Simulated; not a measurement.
# IrAu: from a guess to a relaxed structure, part 2 of 2

The task: take a trial cell of IrAu to zero force and stress.

DFT PBE, scalar-relativistic, plane waves, PAW.

## 5. Final relaxation

The end of the coarse run is made exact in the group found at a tolerance of 0.06 Å and reduced to its primitive cell.

input.yaml

```yaml
crystal:
  lattice:
    - [2.8747700177, 0.0, 0.0]
    - [0.0, 2.8747700177, 0.0]
    - [0.0, 0.0, 3.8793020265]
  atoms:
    - { symbol: Ir, position: [0.0, 0.0, 0.0] }
    - { symbol: Au, position: [0.5, 0.5, 0.5] }
basis:
  ecutwfc: 420
kpoints:
  mp_grid: { grid: [20, 20, 14] }
hamiltonian:
  xc: pbe
scf:
  occupations: { method: gaussian, width: 0.1 }
output:
  forces: true
  stress: true
  eigenvalues: true
  write_density: true
  write_potential: true
  elf: true
  volumetric_format: npy
relax:
  adjacent_minimum: "off"
  f_tol: 0.01
  max_steps: 80
  cell: { stress_tol: 0.05 }
```

The run is started by

```sh
> dft run input.yaml --threads 1 --pin off --max-ram 2560MiB --backend cpu --events-out ev --progress --plain --runs-dir out
```

Output:

```text
Warning: RAYON_NUM_THREADS=1 ignored (pool sized by the plan → 1); use --threads N
Engine: dft, aarch64-unknown-linux-gnu
Pseudopotentials: kind: paw
Pseudopotential: Ir, paw, valence charge 17, recommended cutoff 420 eV (normal), Ir.paw
Pseudopotential: Au, paw, valence charge 19, recommended cutoff 420 eV (normal), Au.paw
Functional definition: PBE
  parameter kappa = 0.804
  parameter beta = 0.06672455060314922
  exchange = pbe_x(kappa = kappa, mu = beta*pi^2/3)
  correlation = pbe_c(beta = beta)
Crystal: 2 atoms, lattice volume = 32.060 Å³
Basis set: ecut = 420 eV, 633 PW (Γ), exchange–correlation on 40×40×54 points (8 copies of the dense FFT grid, shifted against one another)
Bands: 22, of which v1, the nominal top of the filled ones, is band 18 counted from 1 (17 counted from 0)
Symmetry: 16 space group operations
Space group: P4/mmm (ITA 123), of the structure as read, at distance tolerance 3.2e-5 Å
k-points: 528 of 5600
Non-local potential: Ir, projectors of the file, l = 0: 3, l = 1: 2, l = 2: 2, l = 3: 1
Non-local potential: Au, projectors of the file, l = 0: 3, l = 1: 2, l = 2: 2, l = 3: 1
PAW form: soft (Blöchl's): semilocal exchange-correlation on the pseudo side does not see the compensation charge
PAW one-centre angular grid: Ir, 590 points (default); XC on 64 Gauss nodes
PAW one-centre angular grid: Au, 590 points (default); XC on 64 Gauss nodes
Initial density: superposition of atomic densities (neutral atoms: chi_scale 0, normalization atom), corrected by the library's trained network
Initial wavefunctions: pseudopotential atomic-orbital guess
Functional: x = pbe(κ = 0.804, μ = 0.2195149727645171), c = pbe(β = 0.06672455060314922)
SCF iter   1: F=—  HF=-25083.607527 eV  |F-HF|=—  |Δ(HF+E_count)|=         —  Δρ=5.98e-3  dr2=8.49e-3  ethr=1.77e-3  ⟨swp⟩=4.2  Hψ=42873  notcnv=0
preconditioner: auto → Kerker (q_TF=auto, 2.782 Å⁻¹)  [metal: Δε(μ)=0.002 eV  Ē_g=9.042 eV  σ=0.100 eV  W_gap=0.01  n_scr=14 (ndim 8)  ℏωp=29.3 eV  f_vac=0.000  D(μ)=3.12/eV (n_scr^D=36)]
SCF iter   2: F=—  HF=-25083.607635 eV  |F-HF|=—  |Δ(HF+E_count)|=   1.08e-4  Δρ=3.02e-3  dr2=1.73e-3  ethr=2.36e-5  ⟨swp⟩=2.1  Hψ=19954  notcnv=0
SCF iter   3: F=—  HF=-25083.607592 eV  |F-HF|=—  |Δ(HF+E_count)|=   4.24e-5  Δρ=7.18e-4  dr2=1.92e-4  ethr=4.79e-6  ⟨swp⟩=2.6  Hψ=16792  notcnv=0
SCF iter   4: F=—  HF=-25083.607574 eV  |F-HF|=—  |Δ(HF+E_count)|=   1.82e-5  Δρ=2.28e-4  dr2=2.07e-5  ethr=5.32e-7  ⟨swp⟩=1.2  Hψ=11987  notcnv=0
SCF iter   5: F=—  HF=-25083.607540 eV  |F-HF|=—  |Δ(HF+E_count)|=   3.44e-5  Δρ=7.59e-5  dr2=2.56e-6  ethr=5.76e-8  ⟨swp⟩=2.5  Hψ=17581  notcnv=0
SCF iter   6: F=—  HF=-25083.607539 eV  |F-HF|=—  |Δ(HF+E_count)|=   3.55e-7  Δρ=1.74e-5  dr2=1.13e-7  ethr=7.12e-9  ⟨swp⟩=2.3  Hψ=16126  notcnv=0
SCF iter   7: F=-25083.607539 eV  HF=-25083.607539 eV  |F-HF|=2.10e-9  |Δ(HF+E_count)|=   3.95e-9  Δρ=4.26e-6  dr2=5.42e-9  ethr=2.78e-10  ⟨swp⟩=7.4  Hψ=63960  notcnv=0
SCF 1 converged in 7 iterations: F = -25083.607539 eV  dr2 = 5.42e-9
relax step   1: F+E_penalty+E_count = -25083.60753941 eV  Δ(F+E_penalty+E_count) = +0.000e0 eV  max|allowed force component| = 6.114e-30 eV/Å  Δτ_max = 0.0000 Å  P = +0.337 GPa  Ω = 32.060 Å³  (7 SCF iters, dr2 threshold 1.00e-7 eV, accepted)
Crystal: 2 atoms, lattice volume = 32.184 Å³
Initial density: handed on by an earlier stage of this run
Initial wavefunctions: those handed on with the density
iter 1 solved again at ethr=2.56e-6 eV; its pass at ethr=3.10e-3 eV (dr2=9.23e-4 eV) is discarded
SCF iter   1: F=—  HF=-25083.609840 eV  |F-HF|=—  |Δ(HF+E_count)|=         —  Δρ=2.00e-3  dr2=9.39e-4  ethr=2.56e-6  ⟨swp⟩=2.0  Hψ=64192  notcnv=0
preconditioner: auto → Kerker (q_TF=auto, 2.780 Å⁻¹)  [metal: Δε(μ)=0.003 eV  Ē_g=9.011 eV  σ=0.100 eV  W_gap=0.02  n_scr=14 (ndim 8)  ℏωp=29.3 eV  f_vac=0.000  D(μ)=3.17/eV (n_scr^D=36)]
SCF iter   2: F=—  HF=-25083.609673 eV  |F-HF|=—  |Δ(HF+E_count)|=   1.68e-4  Δρ=9.47e-4  dr2=1.14e-4  ethr=2.56e-6  ⟨swp⟩=1.2  Hψ=12202  notcnv=0
SCF iter   3: F=—  HF=-25083.609618 eV  |F-HF|=—  |Δ(HF+E_count)|=   5.43e-5  Δρ=3.39e-4  dr2=1.91e-5  ethr=3.16e-7  ⟨swp⟩=1.1  Hψ=12114  notcnv=0
SCF iter   4: F=—  HF=-25083.609615 eV  |F-HF|=—  |Δ(HF+E_count)|=   3.66e-6  Δρ=5.53e-5  dr2=8.17e-7  ethr=5.30e-8  ⟨swp⟩=2.6  Hψ=20015  notcnv=0
SCF iter   5: F=-25083.609614 eV  HF=-25083.609614 eV  |F-HF|=2.93e-8  |Δ(HF+E_count)|=   1.07e-7  Δρ=1.30e-5  dr2=7.43e-8  ethr=5.56e-10  ⟨swp⟩=7.9  Hψ=70485  notcnv=0
SCF 2 converged in 5 iterations: F = -25083.609614 eV  dr2 = 7.43e-8
relax step   2: F+E_penalty+E_count = -25083.60961447 eV  Δ(F+E_penalty+E_count) = -2.075e-3 eV  max|allowed force component| = 1.755e-29 eV/Å  Δτ_max = 0.0000 Å  P = -0.505 GPa  Ω = 32.184 Å³  energy of the carried Pulay correction = -5.003e-5 eV  (5 SCF iters, dr2 threshold 2.00e-7 eV, accepted)
Crystal: 2 atoms, lattice volume = 31.804 Å³
iter 1 solved again at ethr=2.06e-5 eV; its pass at ethr=3.10e-3 eV (dr2=7.43e-3 eV) is discarded
SCF iter   1: F=—  HF=-25083.608728 eV  |F-HF|=—  |Δ(HF+E_count)|=         —  Δρ=4.32e-3  dr2=7.45e-3  ethr=2.06e-5  ⟨swp⟩=1.0  Hψ=67038  notcnv=0
preconditioner: auto → Kerker (q_TF=auto, 2.785 Å⁻¹)  [metal: Δε(μ)=0.007 eV  Ē_g=9.107 eV  σ=0.100 eV  W_gap=0.04  n_scr=14 (ndim 8)  ℏωp=29.4 eV  f_vac=0.000  D(μ)=3.24/eV (n_scr^D=36)]
SCF iter   2: F=—  HF=-25083.607911 eV  |F-HF|=—  |Δ(HF+E_count)|=   8.17e-4  Δρ=2.29e-3  dr2=2.55e-3  ethr=2.06e-5  ⟨swp⟩=1.0  Hψ=11616  notcnv=0
SCF iter   3: F=—  HF=-25083.607436 eV  |F-HF|=—  |Δ(HF+E_count)|=   4.75e-4  Δρ=3.41e-4  dr2=8.30e-5  ethr=7.08e-6  ⟨swp⟩=1.1  Hψ=11689  notcnv=0
SCF iter   4: F=—  HF=-25083.607400 eV  |F-HF|=—  |Δ(HF+E_count)|=   3.63e-5  Δρ=1.10e-4  dr2=3.87e-6  ethr=2.31e-7  ⟨swp⟩=2.0  Hψ=15353  notcnv=0
SCF iter   5: F=—  HF=-25083.607399 eV  |F-HF|=—  |Δ(HF+E_count)|=   6.97e-7  Δρ=2.70e-5  dr2=2.11e-7  ethr=1.07e-8  ⟨swp⟩=2.1  Hψ=16251  notcnv=0
SCF iter   6: F=-25083.607399 eV  HF=-25083.607399 eV  |F-HF|=1.44e-9  |Δ(HF+E_count)|=   2.79e-9  Δρ=6.56e-6  dr2=1.25e-8  ethr=5.56e-10  ⟨swp⟩=7.3  Hψ=65415  notcnv=0
SCF 3 converged in 6 iterations: F = -25083.607399 eV  dr2 = 1.25e-8
relax step   3: F+E_penalty+E_count = -25083.60739944 eV  Δ(F+E_penalty+E_count) = +2.215e-3 eV  max|allowed force component| = 9.664e-30 eV/Å  Δτ_max = 0.0000 Å  P = +2.419 GPa  Ω = 31.804 Å³  energy of the carried Pulay correction = +1.054e-4 eV  (6 SCF iters, dr2 threshold 2.00e-7 eV, rejected (line search))
Crystal: 2 atoms, lattice volume = 32.123 Å³
iter 1 solved again at ethr=1.17e-5 eV; its pass at ethr=3.10e-3 eV (dr2=4.21e-3 eV) is discarded
SCF iter   1: F=—  HF=-25083.611185 eV  |F-HF|=—  |Δ(HF+E_count)|=         —  Δρ=2.81e-3  dr2=4.05e-3  ethr=1.17e-5  ⟨swp⟩=2.0  Hψ=57185  notcnv=0
preconditioner: auto → Kerker (q_TF=auto, 2.781 Å⁻¹)  [metal: Δε(μ)=0.002 eV  Ē_g=9.033 eV  σ=0.100 eV  W_gap=0.01  n_scr=14 (ndim 8)  ℏωp=29.3 eV  f_vac=0.000  D(μ)=3.18/eV (n_scr^D=36)]
SCF iter   2: F=—  HF=-25083.610729 eV  |F-HF|=—  |Δ(HF+E_count)|=   4.56e-4  Δρ=1.53e-3  dr2=1.40e-3  ethr=1.13e-5  ⟨swp⟩=1.0  Hψ=11616  notcnv=0
SCF iter   3: F=—  HF=-25083.610460 eV  |F-HF|=—  |Δ(HF+E_count)|=   2.69e-4  Δρ=2.44e-4  dr2=3.83e-5  ethr=3.90e-6  ⟨swp⟩=1.2  Hψ=11729  notcnv=0
SCF iter   4: F=—  HF=-25083.610428 eV  |F-HF|=—  |Δ(HF+E_count)|=   3.19e-5  Δρ=7.35e-5  dr2=2.44e-6  ethr=1.07e-7  ⟨swp⟩=2.1  Hψ=16551  notcnv=0
SCF iter   5: F=—  HF=-25083.610425 eV  |F-HF|=—  |Δ(HF+E_count)|=   2.81e-6  Δρ=2.03e-5  dr2=1.23e-7  ethr=6.78e-9  ⟨swp⟩=2.1  Hψ=15888  notcnv=0
SCF iter   6: F=—  HF=-25083.610425 eV  |F-HF|=—  |Δ(HF+E_count)|=   6.89e-9  Δρ=4.95e-6  dr2=8.75e-9  ethr=3.43e-10  ⟨swp⟩=2.6  Hψ=21049  notcnv=0
SCF iter   7: F=—  HF=-25083.610425 eV  |F-HF|=—  |Δ(HF+E_count)|=  4.37e-11  Δρ=1.29e-6  dr2=4.92e-10  ethr=2.43e-11  ⟨swp⟩=1.5  Hψ=15169  notcnv=0
SCF iter   8: F=-25083.610425 eV  HF=-25083.610425 eV  |F-HF|=0.00e0  |Δ(HF+E_count)|=    0.00e0  Δρ=2.66e-7  dr2=1.30e-11  ethr=1.00e-12  ⟨swp⟩=4.4  Hψ=53791  notcnv=0
SCF 4 converged in 8 iterations: F = -25083.610425 eV  dr2 = 1.30e-11
relax step   4: F+E_penalty+E_count = -25083.61042492 eV  Δ(F+E_penalty+E_count) = -8.105e-4 eV  max|allowed force component| = 3.944e-29 eV/Å  Δτ_max = 0.0000 Å  P = -0.023 GPa  Ω = 32.123 Å³  energy of the carried Pulay correction = -2.510e-5 eV  (8 SCF iters, accepted)
Crystal: 2 atoms, lattice volume = 32.121 Å³
iter 1 solved again at ethr=3.95e-8 eV; its pass at ethr=3.10e-3 eV (dr2=1.42e-5 eV) is discarded
SCF iter   1: F=—  HF=-25083.610459 eV  |F-HF|=—  |Δ(HF+E_count)|=         —  Δρ=2.02e-4  dr2=5.09e-6  ethr=3.95e-8  ⟨swp⟩=2.2  Hψ=54622  notcnv=0
preconditioner: auto → Kerker (q_TF=auto, 2.781 Å⁻¹)  [metal: Δε(μ)=0.002 eV  Ē_g=9.025 eV  σ=0.100 eV  W_gap=0.01  n_scr=14 (ndim 8)  ℏωp=29.3 eV  f_vac=0.000  D(μ)=3.19/eV (n_scr^D=36)]
SCF iter   2: F=—  HF=-25083.610437 eV  |F-HF|=—  |Δ(HF+E_count)|=   2.11e-5  Δρ=1.08e-4  dr2=1.74e-6  ethr=1.41e-8  ⟨swp⟩=1.0  Hψ=11618  notcnv=0
SCF iter   3: F=—  HF=-25083.610437 eV  |F-HF|=—  |Δ(HF+E_count)|=   5.00e-7  Δρ=1.14e-5  dr2=7.51e-8  ethr=4.83e-9  ⟨swp⟩=2.4  Hψ=19533  notcnv=0
SCF iter   4: F=—  HF=-25083.610437 eV  |F-HF|=—  |Δ(HF+E_count)|=   2.11e-8  Δρ=4.66e-6  dr2=1.09e-8  ethr=2.08e-10  ⟨swp⟩=2.4  Hψ=17340  notcnv=0
iter 5 did not close the SCF: its close was put off for the readings that it lacked (scf_convergence_deferred on its scf_iter line)
SCF iter   5: F=-25083.610437 eV  HF=-25083.610437 eV  |F-HF|=4.00e-11  |Δ(HF+E_count)|=   2.63e-9  Δρ=1.07e-6  dr2=2.08e-10  ethr=3.03e-11  ⟨swp⟩=2.5  Hψ=16427  notcnv=0
SCF iter   6: F=-25083.610437 eV  HF=-25083.610437 eV  |F-HF|=7.28e-12  |Δ(HF+E_count)|=  7.64e-11  Δρ=2.46e-7  dr2=1.81e-11  ethr=1.00e-12  ⟨swp⟩=3.9  Hψ=51735  notcnv=0
SCF 5 converged in 6 iterations: F = -25083.610437 eV  dr2 = 1.81e-11
relax step   5: F+E_penalty+E_count = -25083.61043694 eV  Δ(F+E_penalty+E_count) = -1.202e-5 eV  max|allowed force component| = 9.664e-30 eV/Å  Δτ_max = 0.0000 Å  P = +0.006 GPa  Ω = 32.121 Å³  energy of the carried Pulay correction = -2.389e-5 eV  (6 SCF iters, accepted)
Initial wavefunctions: pseudopotential atomic-orbital guess (no wavefunctions were taken with the density)
iter 1 solved again at ethr=3.86e-9 eV; its pass at ethr=3.10e-3 eV (dr2=1.39e-6 eV) is discarded
SCF iter   1: F=—  HF=-25083.610434 eV  |F-HF|=—  |Δ(HF+E_count)|=         —  Δρ=1.51e-4  dr2=2.87e-7  ethr=3.86e-9  ⟨swp⟩=4.2  Hψ=84795  notcnv=0
SCF iter   2: F=—  HF=-25083.610435 eV  |F-HF|=—  |Δ(HF+E_count)|=   4.35e-7  Δρ=7.68e-5  dr2=7.06e-8  ethr=7.96e-10  ⟨swp⟩=1.0  Hψ=11616  notcnv=0
SCF iter   3: F=—  HF=-25083.610439 eV  |F-HF|=—  |Δ(HF+E_count)|=   4.51e-6  Δρ=3.10e-6  dr2=4.55e-10  ethr=1.96e-10  ⟨swp⟩=2.2  Hψ=21000  notcnv=0
SCF iter   4: F=—  HF=-25083.610439 eV  |F-HF|=—  |Δ(HF+E_count)|=   5.16e-9  Δρ=3.96e-7  dr2=2.77e-11  ethr=1.26e-12  ⟨swp⟩=2.5  Hψ=16089  notcnv=0
iter 5 did not close the SCF: its close was put off for the readings that it lacked (scf_convergence_deferred on its scf_iter line)
SCF iter   5: F=-25083.610439 eV  HF=-25083.610439 eV  |F-HF|=3.64e-12  |Δ(HF+E_count)|=  1.46e-11  Δρ=6.05e-8  dr2=2.08e-12  ethr=1.00e-12  ⟨swp⟩=1.0  Hψ=11616  notcnv=0
iter 6 did not close the SCF: its close was put off for the readings that it lacked (scf_convergence_deferred on its scf_iter line)
SCF iter   6: F=-25083.610439 eV  HF=-25083.610439 eV  |F-HF|=7.28e-12  |Δ(HF+E_count)|=  3.64e-12  Δρ=2.12e-8  dr2=2.43e-13  ethr=1.00e-12  ⟨swp⟩=1.0  Hψ=11616  notcnv=0
iter 7 did not close the SCF: its close was put off for the readings that it lacked (scf_convergence_deferred on its scf_iter line)
SCF iter   7: F=-25083.610439 eV  HF=-25083.610439 eV  |F-HF|=1.09e-11  |Δ(HF+E_count)|=  3.64e-12  Δρ=3.82e-9  dr2=2.92e-15  ethr=1.00e-12  ⟨swp⟩=1.0  Hψ=11616  notcnv=0
iter 8 did not close the SCF: its close was put off for the readings that it lacked (scf_convergence_deferred on its scf_iter line)
SCF iter   8: F=-25083.610439 eV  HF=-25083.610439 eV  |F-HF|=3.64e-12  |Δ(HF+E_count)|=  7.28e-12  Δρ=8.46e-10  dr2=1.33e-16  ethr=1.00e-12  ⟨swp⟩=1.0  Hψ=11616  notcnv=0
SCF iter   9: F=-25083.610439 eV  HF=-25083.610439 eV  |F-HF|=7.28e-12  |Δ(HF+E_count)|=  3.64e-12  Δρ=1.81e-10  dr2=9.02e-18  ethr=1.00e-12  ⟨swp⟩=1.5  Hψ=25992  notcnv=0
SCF 6 converged in 9 iterations: F = -25083.610439 eV  dr2 = 9.02e-18
relax step   6: F+E_penalty+E_count = -25083.61043934 eV  Δ(F+E_penalty+E_count) = -2.397e-6 eV  max|allowed force component| = 6.607e-30 eV/Å  Δτ_max = 0.0000 Å  P = +0.005 GPa  Ω = 32.121 Å³  stress off target by 7.54e-3 GPa  SCF on the basis re-selected at this cell (its energy is not comparable with the rows above)  (9 SCF iters)
basis re-selected at this cell: Δ(F+E_penalty+E_count) = -2.397e-6 eV, ΔP = -0.001 GPa vs the last step (what re-selecting the basis moved, of the pressure what is left beyond the Pulay correction that the steps carried, after the strain that the cell walked since its last selection, with what the two solves' SCF thresholds leave and, on support functions, any second-order correction that the steps lacked; it is no measure of the basis error at this ecutwfc). This SCF's stress stands 7.54e-3 GPa from its target on what of the cell is left free (relax.cell.stress_tol is 5.00e-2 GPa) and its largest allowed force component is 6.61e-30 eV/Å (relax.f_tol is 1.00e-2 eV/Å): within both
SCF converged after 9 iterations
Free energy (F): -25083.610439 eV
Harris-Foulkes:  -25083.610439 eV  (|F-HF|=7.28e-12)
Internal energy: -25083.594468 eV  (E = F + TS)
E sigma→0 (E₀):  -25083.602454 eV
Entropy (-TS):   -0.015971 eV (-7.986 meV/atom)
Fermi energy:    21.936104 eV
--- Per-component energies (eV) ---
  E_band       = -318.550908
  E_kinetic    = 1226.469877
  E_local      = -2840.346559  (includes V_loc(G=0)·N_el)
  E_nonlocal   = 146.242877
  E_hartree    = 1157.781491
  E_xc         = -495.356468
  E_vxc        = -574.512916  (∫ρ·V_xc dr)
  E_paw        = -18929.236369  (= ΣΔE_a)
  E_vpaw       = -591.968677  (= ΣTr[D̂ρ^β])
  E_aug_tail   = 0.001508  (compensation charges beyond the density's cutoff)
  E_ewald      = -5349.150826
  E_smearing   = -0.015971  (= −TS)
  E_closure    = -0.000000  (closes the sum)
  Σ components = -25083.610439   (vs F -25083.610439, Δ=0.00e0)
--- Forces (eV/Å), atoms counted from 1 ---
  atom   1  Ir    -0.00000000    -0.00000000     0.00000000
  atom   2  Au     0.00000000     0.00000000     0.00000000
  max |Σ_I F_I| component: 1.20e-29 eV/Å
--- Stress (GPa, compression-positive) ---
        0.007545       0.000000       0.000000
        0.000000       0.007545       0.000000
        0.000000       0.000000       0.000908
  P = ⅓ Tr σ = 0.0053 GPa (0.053 kbar)
--- Band table (eV; the first three rows and the last of 528) ---
  k-point 0: bands = ["-83.9332", "-69.8980", "-35.3946", "-35.2836", "-35.2836", "-26.7468", "-26.6825", "-26.6825", "11.9530", "14.8993", "15.1661", "17.5293", "17.5293", "18.4465", "18.9352", "20.1665", "22.3481", "22.3481", "22.3641", "23.6369", "30.1077", "32.4737"]
  k-point 1: bands = ["-83.9332", "-69.8980", "-35.3945", "-35.2836", "-35.2836", "-26.7474", "-26.6826", "-26.6826", "12.0194", "14.9249", "15.1869", "17.5533", "17.5533", "18.4094", "18.9422", "20.1098", "22.2698", "22.2698", "22.3524", "23.2792", "30.5820", "32.6327"]
  k-point 2: bands = ["-83.9332", "-69.8980", "-35.3944", "-35.2835", "-35.2835", "-26.7489", "-26.6827", "-26.6827", "12.2164", "14.9965", "15.2478", "17.6234", "17.6234", "18.3037", "18.9618", "19.9340", "22.0538", "22.0538", "22.3194", "22.4493", "31.7744", "33.0912"]
  k-point 527: bands = ["-83.9235", "-69.8759", "-35.4046", "-35.4046", "-35.3699", "-26.9090", "-26.9090", "-26.7081", "15.6031", "16.4524", "16.4524", "17.0989", "18.1277", "18.1277", "18.3888", "20.1720", "20.9854", "23.5069", "26.8615", "29.2422", "29.4699", "29.4699"]
--- Relaxed structure (5 steps of the walk, 4 accepted, 1 SCFs on fresh bases) ---
  F+E_penalty+E_count = -25083.61043934 eV   max|allowed force component| = 6.607e-30 eV/Å   (the final SCF, on the basis selected at the relaxed cell)
  cell:  # Å, volume = 32.1206 Å³
    - [2.848820303496258, -1.7428378780190233e-34, 0.0]
    - [-1.7428378780190233e-34, 2.848820303496258, 0.0]
    - [0.0, 0.0, 3.9577966601710943]
  atoms:
    - { symbol: Ir, position: [-6.676524258306518e-35, -8.443791397233562e-36, 0.0] }
    - { symbol: Au, position: [0.5, 0.5, 0.4999999999999999] }
```

Wall time 1.9 min (1 thread of Arm Neoverse V1, shared host); peak memory 0.58 GiB.

The steps of the relaxation:

```csv
step,E - E(step 1) (eV/cell),largest force component (eV/Å),pressure (GPa),volume (Å³)
1,0.0000,0.0000,0.34,32.06
2,-0.0021,0.0000,-0.51,32.18
3,0.0001,0.0000,2.42,31.80
4,-0.0029,0.0000,-0.02,32.12
5,-0.0029,0.0000,0.01,32.12
6,-0.0029,0.0000,0.01,32.12
```

Step 1 is the start. Step 6 repeats the geometry before it on a plane-wave basis chosen anew for that cell, so its energy need not be comparable with the rows above. Step 3 was tried and not accepted.

|  | before | after | change |
| --- | --- | --- | --- |
| a (Å) | 2.875 | 2.849 | -0.9 % |
| b (Å) | 2.875 | 2.849 | -0.9 % |
| c (Å) | 3.879 | 3.958 | +2.0 % |
| volume (Å³/atom) | 16.03 | 16.06 | +0.2 % |
| shortest distance (Å) | 2.810 | 2.824 | +0.5 % |
| space group (0.01 Å) | P4/mmm | P4/mmm | same |

The run keeps the 16 symmetry operations of the start, so it could not have lowered the symmetry.

Density in a lattice plane of the grid's cell (edges 2.85 and 3.96 Å, at 0.500 of the third edge), which holds Au.

Ten even steps from ' ' (0.13 e/Å³) to '@' (14.13 e/Å³):
```
                                    
                                    
                                    
                                    
                                    
              ..........            
          ....::------::....        
        ..::--==******==--::..      
        ..--==**%%%%%%**==--..      
        ..--++##@@@@@@##++--..      
        ..--==**%%%%%%**==--..      
        ..::--==******==--::..      
          ....::------::....        
              ..........            
                                    
                                    
                                    
                                    
                                    
                                    
```
Columns run along the first of these edges and rows up along the second, over one cell in 18 and 20 even steps from the bottom left corner. Atoms in the plane (fractional): Au at (0.50, 0.50).

ELF in the same plane.

Values, 12 rows by 8 columns:
```
0.31 0.29 0.24 0.18 0.16 0.18 0.24 0.29
0.27 0.27 0.24 0.21 0.21 0.21 0.24 0.27
0.24 0.25 0.25 0.30 0.34 0.30 0.25 0.25
0.21 0.24 0.33 0.47 0.55 0.47 0.33 0.24
0.20 0.27 0.46 0.58 0.66 0.58 0.46 0.27
0.19 0.31 0.53 0.65 0.76 0.65 0.53 0.31
0.20 0.27 0.46 0.58 0.66 0.58 0.46 0.27
0.21 0.24 0.33 0.47 0.55 0.47 0.33 0.24
0.24 0.25 0.25 0.30 0.34 0.30 0.25 0.25
0.27 0.27 0.24 0.21 0.21 0.21 0.24 0.27
0.31 0.29 0.24 0.18 0.16 0.18 0.24 0.29
0.34 0.31 0.24 0.17 0.14 0.17 0.24 0.31
```
Columns run along the first of these edges and rows up along the second, over one cell in 8 and 12 even steps from the bottom left corner. Atoms in the plane (fractional): Au at (0.50, 0.50).

Both are smooth fields of the valence electrons: close to the nuclei they are not physical.

## 6. Outcome

The summary covers parts 1 to 2. Changes of volume or cell count from the first structure of part 1.

| quantity | value |
| --- | --- |
| symmetry at the end (tolerance 0.05 Å) | space group P4/mmm (No. 123) |
| conventional cell | a = 2.849 Å, b = 2.849 Å, c = 3.958 Å, α = 90.00°, β = 90.00°, γ = 90.00° |
| volume | 16.06 Å³/atom |
| energy over the elements | +0.52 eV/atom |
| gap on the mesh | none (metal) |

**Reading.** The space group P4/mmm (No. 123) is kept, and the volume per atom shrinks by 9.3 % from the first guess. The formation energy is positive, so the separate elements lie lower. No finished test with a distortion of lower symmetry is shown, so the end may be a saddle point. Spin-orbit coupling is left out for Au, Ir. Other magnetic orders were not searched.
